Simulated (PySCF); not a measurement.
**C₃H₁₁NSi₂: runs on many settings**

Which settings matter for C₃H₁₁NSi₂ (`N[Si@@H]([SiH3])C1CC1`)?

The runs use PySCF 2.14.0, with density-fitted response routines of our own; the level of theory stands in each step. All values are computed, except where a source is named. Atoms are numbered from 0 throughout.

**1. The starting structure**

17 atoms, charge 0, multiplicity 1; geometry from: GFN2-xTB.

Bonds of the start (Å): N0–Si1 1.73, Si1–Si2 2.31, Si1–C3 1.89, C3–C4 1.50, C4–C5 1.49, C5–C3 1.50, N0–H6 1.01, N0–H7 1.01, Si1–H8 1.48, Si2–H9 1.47, Si2–H10 1.47, Si2–H11 1.47, C3–H12 1.08, C4–H13 1.08, C4–H14 1.08, C5–H15 1.08, C5–H16 1.08.

**2. Nuclear shieldings: WP04/ANO-RCC-VDZP**

The job: settings as JSON, then the geometry in Å.

```
{"job": {"kind": "nmr", "xc": "WP04", "basis": "ANO-RCC-VDZP", "pop": false}, "charge": 0, "multiplicity": 1}
N     -0.527720     1.368171    -1.186177
Si    -0.624903     0.730505     0.417979
Si    -2.496471    -0.614400     0.465916
C      0.965569    -0.249276     0.693780
C      1.519737    -1.115220    -0.400918
C      2.257156     0.112068     0.019376
H     -1.348974     1.782023    -1.595657
H      0.285636     1.894546    -1.463503
H     -0.611651     1.791821     1.456228
H     -3.569044    -0.142751    -0.418905
H     -2.244040    -2.006619     0.084194
H     -3.089117    -0.659916     1.806409
H      1.075745    -0.652661     1.694860
H      1.933758    -2.079667    -0.143571
H      1.020770    -1.098912    -1.358181
H      2.268665     0.954662    -0.655377
H      3.177886    -0.002342     0.573637
```

With the program's defaults for keys left out, this is: GIAO WP04/ANO-RCC-VDZP NMR shielding, non-relativistic, gas phase.

On the command line:

```sh
$ OMP_NUM_THREADS=1 python probes_run.py task.json out
```

One launch serves the whole session: the jobs run in the order shown.

The program printed:

```text
coarse grid: 14392 points
cycle   1  E = -765.3088619659  dE =  4.507e-01  |g| = 8.341e-01  |ddm| = 5.495e+00
cycle   2  E = -765.0707949977  dE =  2.381e-01  |g| = 1.275e+00  |ddm| = 1.988e+00
cycle   3  E = -765.4717883558  dE = -4.010e-01  |g| = 9.467e-02  |ddm| = 1.419e+00
cycle   4  E = -765.4738981129  dE = -2.110e-03  |g| = 4.695e-02  |ddm| = 1.601e-01
cycle   5  E = -765.4744308343  dE = -5.327e-04  |g| = 1.302e-02  |ddm| = 5.522e-02
cycle   6  E = -765.4744741992  dE = -4.336e-05  |g| = 2.601e-03  |ddm| = 1.525e-02
cycle   7  E = -765.4744759249  dE = -1.726e-06  |g| = 7.989e-04  |ddm| = 3.074e-03
final grid: 127560 points
cycle   8  E = -765.4714412477  dE = -5.837e-05  |g| = 8.470e-03  |ddm| = 5.193e-02
cycle   9  E = -765.4714228317  dE =  1.842e-05  |g| = 1.221e-02  |ddm| = 1.723e-02
cycle  10  E = -765.4714591449  dE = -3.631e-05  |g| = 8.579e-04  |ddm| = 1.118e-02
cycle  11  E = -765.4714593222  dE = -1.774e-07  |g| = 3.381e-04  |ddm| = 1.185e-03
cycle  12  E = -765.4714593476  dE = -2.538e-08  |g| = 8.015e-05  |ddm| = 3.423e-04
cycle  13  E = -765.4714593494  dE = -1.755e-09  |g| = 1.834e-05  |ddm| = 1.056e-04
cycle  14  E = -765.4714593495  dE = -1.012e-10  |g| = 4.721e-06  |ddm| = 2.321e-05
converged SCF energy = -765.4714593495

GIAO shielding tensors (ppm)
atom      isotropic    diamagn.    paramagn.     s11        s22        s33       span
  0 N      250.758     307.562     -56.804    221.183    252.158    278.934     57.750
  1 Si     431.963     889.700    -457.737    406.477    429.576    459.836     53.359
  2 Si     507.302     887.996    -380.694    490.066    508.437    523.403     33.337
  3 C      180.535     247.285     -66.750    148.484    172.270    220.851     72.367
  4 C      178.144     246.613     -68.468    149.797    172.598    212.037     62.240
  5 C      177.085     246.159     -69.074    149.865    172.371    209.020     59.155
  6 H       32.193      32.679      -0.486     24.489     28.554     43.538     19.049
  7 H       32.271      33.901      -1.630     23.524     30.995     42.293     18.769
  8 H       27.015      31.772      -4.757     24.036     24.597     32.411      8.374
  9 H       29.162      30.542      -1.380     26.064     27.306     34.116      8.052
 10 H       29.052      32.630      -3.577     25.639     28.122     33.395      7.756
 11 H       29.155      30.226      -1.071     26.377     26.687     34.401      8.025
 12 H       32.296      32.982      -0.685     26.118     28.682     42.089     15.971
 13 H       31.415      30.736       0.680     26.267     26.964     41.015     14.749
 14 H       31.436      35.310      -3.874     25.780     29.799     38.729     12.949
 15 H       31.839      34.049      -2.210     25.515     30.645     39.356     13.841
 16 H       31.314      29.160       2.154     25.758     27.091     41.094     15.337
```

Wall time 32 s (1 thread of Arm Neoverse V1, shared host); peak memory 0.74 GiB.

Shifts follow as δ = σ(reference) − σ, with reference shieldings (ppm) from runs at the same level and on the same kind of geometry: 1H TMS 32.08, 13C TMS 179.8, 29Si TMS 398.0, 15N NH3 256.0. The references are single molecules in the gas phase, so shifts against H2O, NH3, PH3, H3PO4 or CFCl3 are not on the usual liquid scales and can be off by tens of ppm. Atoms listed in one row are averaged.

| atoms | environment | σ (ppm) | δ (ppm) |
| --- | --- | --- | --- |
| C5 | three-membered-ring carbon | 177.1 | 2.7 |
| C4 | three-membered-ring carbon | 178.1 | 1.7 |
| C3 | three-membered-ring carbon | 180.5 | -0.7 |
| H8 | hydrogen on a silicon bonded to C, N, Si | 27.01 | 5.06 |
| H9, H10, H11 | hydrogen on a silicon bonded to Si | 29.12 | 2.96 |
| H16 | hydrogen on a three-membered-ring carbon | 31.31 | 0.76 |
| H13 | hydrogen on a three-membered-ring carbon | 31.42 | 0.66 |
| H14 | hydrogen on a three-membered-ring carbon | 31.44 | 0.64 |
| H15 | hydrogen on a three-membered-ring carbon | 31.84 | 0.24 |
| H6, H7 | hydrogen on a nitrogen bonded to Si | 32.23 | -0.15 |
| H12 | hydrogen on a three-membered-ring carbon | 32.30 | -0.22 |
| N0 | nitrogen bonded to Si, 2 H | 250.8 | 5.3 |
| Si1 | silicon bonded to C, N, Si, H | 432.0 | -34.0 |
| Si2 | silicon bonded to Si, 3 H | 507.3 | -109.3 |

Ring of atoms C3, C4, C5: NICS(0) -43.6, NICS(1) -8.6, NICS(1)zz -24.2 ppm (means of both faces).

In rings of three or four atoms NICS is ruled by the nearby σ bonds, so it says little on aromaticity.

**3. Shielding tensors: revPBE/pcseg-1 in dimethylsulfoxide**

The job, as its differences from that of step 2:

```diff
@@ -1,2 +1,2 @@
-{"job": {"kind": "nmr", "xc": "WP04", "basis": "ANO-RCC-VDZP", "pop": false}, "charge": 0, "multiplicity": 1}
+{"job": {"kind": "nmr", "xc": "revPBE", "basis": "pcseg-1", "solvent": "dimethylsulfoxide", "pop": true, "scf": {"conv": 1e-08}}, "charge": 0, "multiplicity": 1}
 N     -0.527720     1.368171    -1.186177
```

Method: GIAO revPBE/pcseg-1 NMR shielding, non-relativistic, IEF-PCM dimethylsulfoxide.

The program printed:

```text
final grid: 127560 points
cycle   1  E = -754.3462793500  dE =  3.752e-01  |g| = 5.828e-01  |ddm| = 4.086e+00
cycle   2  E = -754.1639737042  dE =  1.823e-01  |g| = 1.037e+00  |ddm| = 2.049e+00
cycle   3  E = -754.4323886025  dE = -2.684e-01  |g| = 7.961e-02  |ddm| = 1.473e+00
cycle   4  E = -754.4337522434  dE = -1.364e-03  |g| = 4.534e-02  |ddm| = 1.520e-01
cycle   5  E = -754.4342459643  dE = -4.937e-04  |g| = 8.214e-03  |ddm| = 5.589e-02
cycle   6  E = -754.4342623925  dE = -1.643e-05  |g| = 2.305e-03  |ddm| = 1.183e-02
cycle   7  E = -754.4342636637  dE = -1.271e-06  |g| = 7.571e-04  |ddm| = 3.084e-03
cycle   8  E = -754.4342638120  dE = -1.483e-07  |g| = 1.239e-04  |ddm| = 9.700e-04
cycle   9  E = -754.4342638169  dE = -4.939e-09  |g| = 2.721e-05  |ddm| = 2.409e-04
converged SCF energy = -754.4342638169

GIAO shielding tensors (ppm)
atom      isotropic    diamagn.    paramagn.     s11        s22        s33       span
  0 N      266.990     315.181     -48.192    237.934    261.047    301.987     64.053
  1 Si     361.655     881.870    -520.215    332.028    354.807    398.132     66.104
  2 Si     454.465     883.002    -428.538    436.420    460.571    466.403     29.983
  3 C      191.388     251.397     -60.009    164.017    183.802    226.345     62.328
  4 C      187.907     251.176     -63.269    162.355    183.591    217.775     55.419
  5 C      186.923     253.393     -66.470    162.005    185.006    213.757     51.752
  6 H       31.642      30.478       1.164     23.470     27.785     43.670     20.200
  7 H       31.793      31.581       0.212     22.441     30.103     42.834     20.393
  8 H       26.237      29.799      -3.562     23.248     23.473     31.991      8.743
  9 H       28.660      29.940      -1.280     25.130     26.639     34.212      9.083
 10 H       28.636      30.871      -2.235     24.827     27.647     33.434      8.607
 11 H       28.655      29.770      -1.114     25.491     26.063     34.412      8.921
 12 H       31.822      31.954      -0.132     24.878     28.298     42.292     17.414
 13 H       31.197      30.580       0.617     25.624     26.616     41.352     15.728
 14 H       31.311      32.532      -1.221     25.256     30.039     38.636     13.380
 15 H       31.384      32.626      -1.241     24.600     30.433     39.121     14.521
 16 H       31.051      30.296       0.755     25.068     26.668     41.417     16.349
```

Wall time 17 s (1 thread of Arm Neoverse V1, shared host); peak memory 0.8 GiB.

Key values: σ C5 186.9, C4 187.9, C3 191.4, N0 267.0, H8 26.24, H9 28.65 ppm (means over like atoms).

**4. Shielding tensors: PBE0/ANO-RCC-VDZP in acetone**

The job, as its differences from that of step 3:

```diff
@@ -1,2 +1,2 @@
-{"job": {"kind": "nmr", "xc": "revPBE", "basis": "pcseg-1", "solvent": "dimethylsulfoxide", "pop": true, "scf": {"conv": 1e-08}}, "charge": 0, "multiplicity": 1}
+{"job": {"kind": "nmr", "xc": "PBE0", "basis": "ANO-RCC-VDZP", "solvent": "acetone", "pop": false, "scf": {"aux": "def2-qzvpp-jkfit"}}, "charge": 0, "multiplicity": 1}
 N     -0.527720     1.368171    -1.186177
```

Level: GIAO PBE0/ANO-RCC-VDZP NMR shielding, non-relativistic, IEF-PCM acetone.

The program printed:

```text
final grid: 127560 points
cycle   1  E = -753.9696822144  dE =  5.086e-01  |g| = 4.858e-01  |ddm| = 5.318e+00
cycle   2  E = -753.9329082027  dE =  3.677e-02  |g| = 6.288e-01  |ddm| = 1.097e+00
cycle   3  E = -754.0264517883  dE = -9.354e-02  |g| = 4.014e-02  |ddm| = 6.549e-01
cycle   4  E = -754.0267366419  dE = -2.849e-04  |g| = 2.167e-02  |ddm| = 5.884e-02
cycle   5  E = -754.0268491347  dE = -1.125e-04  |g| = 4.498e-03  |ddm| = 2.409e-02
cycle   6  E = -754.0268540932  dE = -4.958e-06  |g| = 7.185e-04  |ddm| = 5.364e-03
cycle   7  E = -754.0268542029  dE = -1.098e-07  |g| = 2.943e-04  |ddm| = 9.150e-04
cycle   8  E = -754.0268542247  dE = -2.179e-08  |g| = 3.687e-05  |ddm| = 3.284e-04
cycle   9  E = -754.0268542252  dE = -4.588e-10  |g| = 9.559e-06  |ddm| = 8.226e-05
converged SCF energy = -754.0268542252

GIAO shielding tensors (ppm)
atom      isotropic    diamagn.    paramagn.     s11        s22        s33       span
  0 N      265.822     306.032     -40.210    236.977    265.360    295.130     58.153
  1 Si     432.831     890.716    -457.885    403.119    428.961    466.414     63.295
  2 Si     524.747     889.400    -364.653    502.833    523.452    547.955     45.122
  3 C      193.296     242.576     -49.281    163.139    185.210    231.538     68.399
  4 C      191.309     244.083     -52.774    164.844    186.132    222.951     58.107
  5 C      190.228     244.635     -54.407    164.224    186.787    219.672     55.449
  6 H       31.530      31.665      -0.136     23.252     27.254     44.083     20.831
  7 H       31.648      32.263      -0.615     22.264     29.813     42.868     20.604
  8 H       26.094      30.679      -4.586     23.015     23.564     31.702      8.686
  9 H       28.435      29.561      -1.126     25.133     26.406     33.766      8.633
 10 H       28.405      30.986      -2.581     24.785     27.412     33.018      8.234
 11 H       28.458      29.409      -0.950     25.500     25.781     34.093      8.593
 12 H       31.836      31.668       0.168     24.993     27.747     42.769     17.776
 13 H       31.047      30.591       0.456     25.408     25.981     41.751     16.343
 14 H       31.275      33.169      -1.894     25.120     29.283     39.423     14.303
 15 H       31.334      32.514      -1.179     24.521     29.648     39.834     15.313
 16 H       30.922      29.731       1.191     24.876     26.049     41.841     16.965
```

It took 30 s on 1 thread of Arm Neoverse V1, shared host; peak memory 0.88 GiB.

In short: σ C5 190.2, C4 191.3, C3 193.3, N0 265.8, H8 26.09, H9 28.43 ppm (means over like atoms).

**5. Shielding tensors: PBE0/STO-3G**

The job, as its differences from that of step 4:

```diff
@@ -1,2 +1,2 @@
-{"job": {"kind": "nmr", "xc": "PBE0", "basis": "ANO-RCC-VDZP", "solvent": "acetone", "pop": false, "scf": {"aux": "def2-qzvpp-jkfit"}}, "charge": 0, "multiplicity": 1}
+{"job": {"kind": "nmr", "xc": "PBE0", "basis": "STO-3G", "pop": false, "scf": {"conv": 0.01, "max_cycle": 98}}, "charge": 0, "multiplicity": 1}
 N     -0.527720     1.368171    -1.186177
```

Level: GIAO PBE0/STO-3G NMR shielding, non-relativistic, gas phase.

The program printed:

```text
final grid: 127560 points
cycle   1  E = -745.3233946429  dE =  3.137e-01  |g| = 4.568e-01  |ddm| = 4.846e+00
cycle   2  E = -745.3395603762  dE = -1.617e-02  |g| = 4.084e-01  |ddm| = 1.196e+00
cycle   3  E = -745.3909616294  dE = -5.140e-02  |g| = 1.906e-02  |ddm| = 5.995e-01
cycle   4  E = -745.3910910356  dE = -1.294e-04  |g| = 6.691e-03  |ddm| = 4.374e-02
converged SCF energy = -745.3910910356

GIAO shielding tensors (ppm)
atom      isotropic    diamagn.    paramagn.     s11        s22        s33       span
  0 N      339.921     314.082      25.839    297.822    306.465    415.477    117.655
  1 Si     545.439     870.905    -325.466    505.652    535.887    594.778     89.126
  2 Si     618.853     870.649    -251.795    606.510    622.083    627.967     21.457
  3 C      231.608     249.352     -17.743    205.444    231.415    257.965     52.521
  4 C      222.491     252.899     -30.408    198.534    220.213    248.725     50.191
  5 C      222.880     254.341     -31.460    200.599    220.390    247.651     47.052
  6 H       35.142      32.578       2.564     24.286     32.104     49.036     24.749
  7 H       34.990      33.405       1.585     23.522     33.659     47.790     24.268
  8 H       30.678      32.218      -1.540     26.682     27.388     37.963     11.281
  9 H       31.661      31.058       0.603     27.309     29.285     38.389     11.080
 10 H       31.457      32.461      -1.003     26.935     29.696     37.741     10.806
 11 H       31.715      30.828       0.887     27.609     28.626     38.910     11.301
 12 H       32.984      32.889       0.095     24.944     30.114     43.893     18.949
 13 H       32.271      31.752       0.519     26.056     27.653     43.103     17.048
 14 H       32.398      33.946      -1.548     25.722     31.420     40.052     14.330
 15 H       32.863      33.658      -0.796     25.409     32.087     41.093     15.684
 16 H       32.265      31.012       1.252     25.689     27.913     43.192     17.503
```

It took 3.6 s on 1 thread of Arm Neoverse V1, shared host; peak memory 0.42 GiB.

A normal end doesn't make this result sound: the SCF threshold of 0.01 Eh is far too loose; the basis STO-3G is minimal. Its shieldings differ from those of step 2 (WP04/ANO-RCC-VDZP) by up to 113 ppm (Si1).

(Part 1 of 2 ends here.)
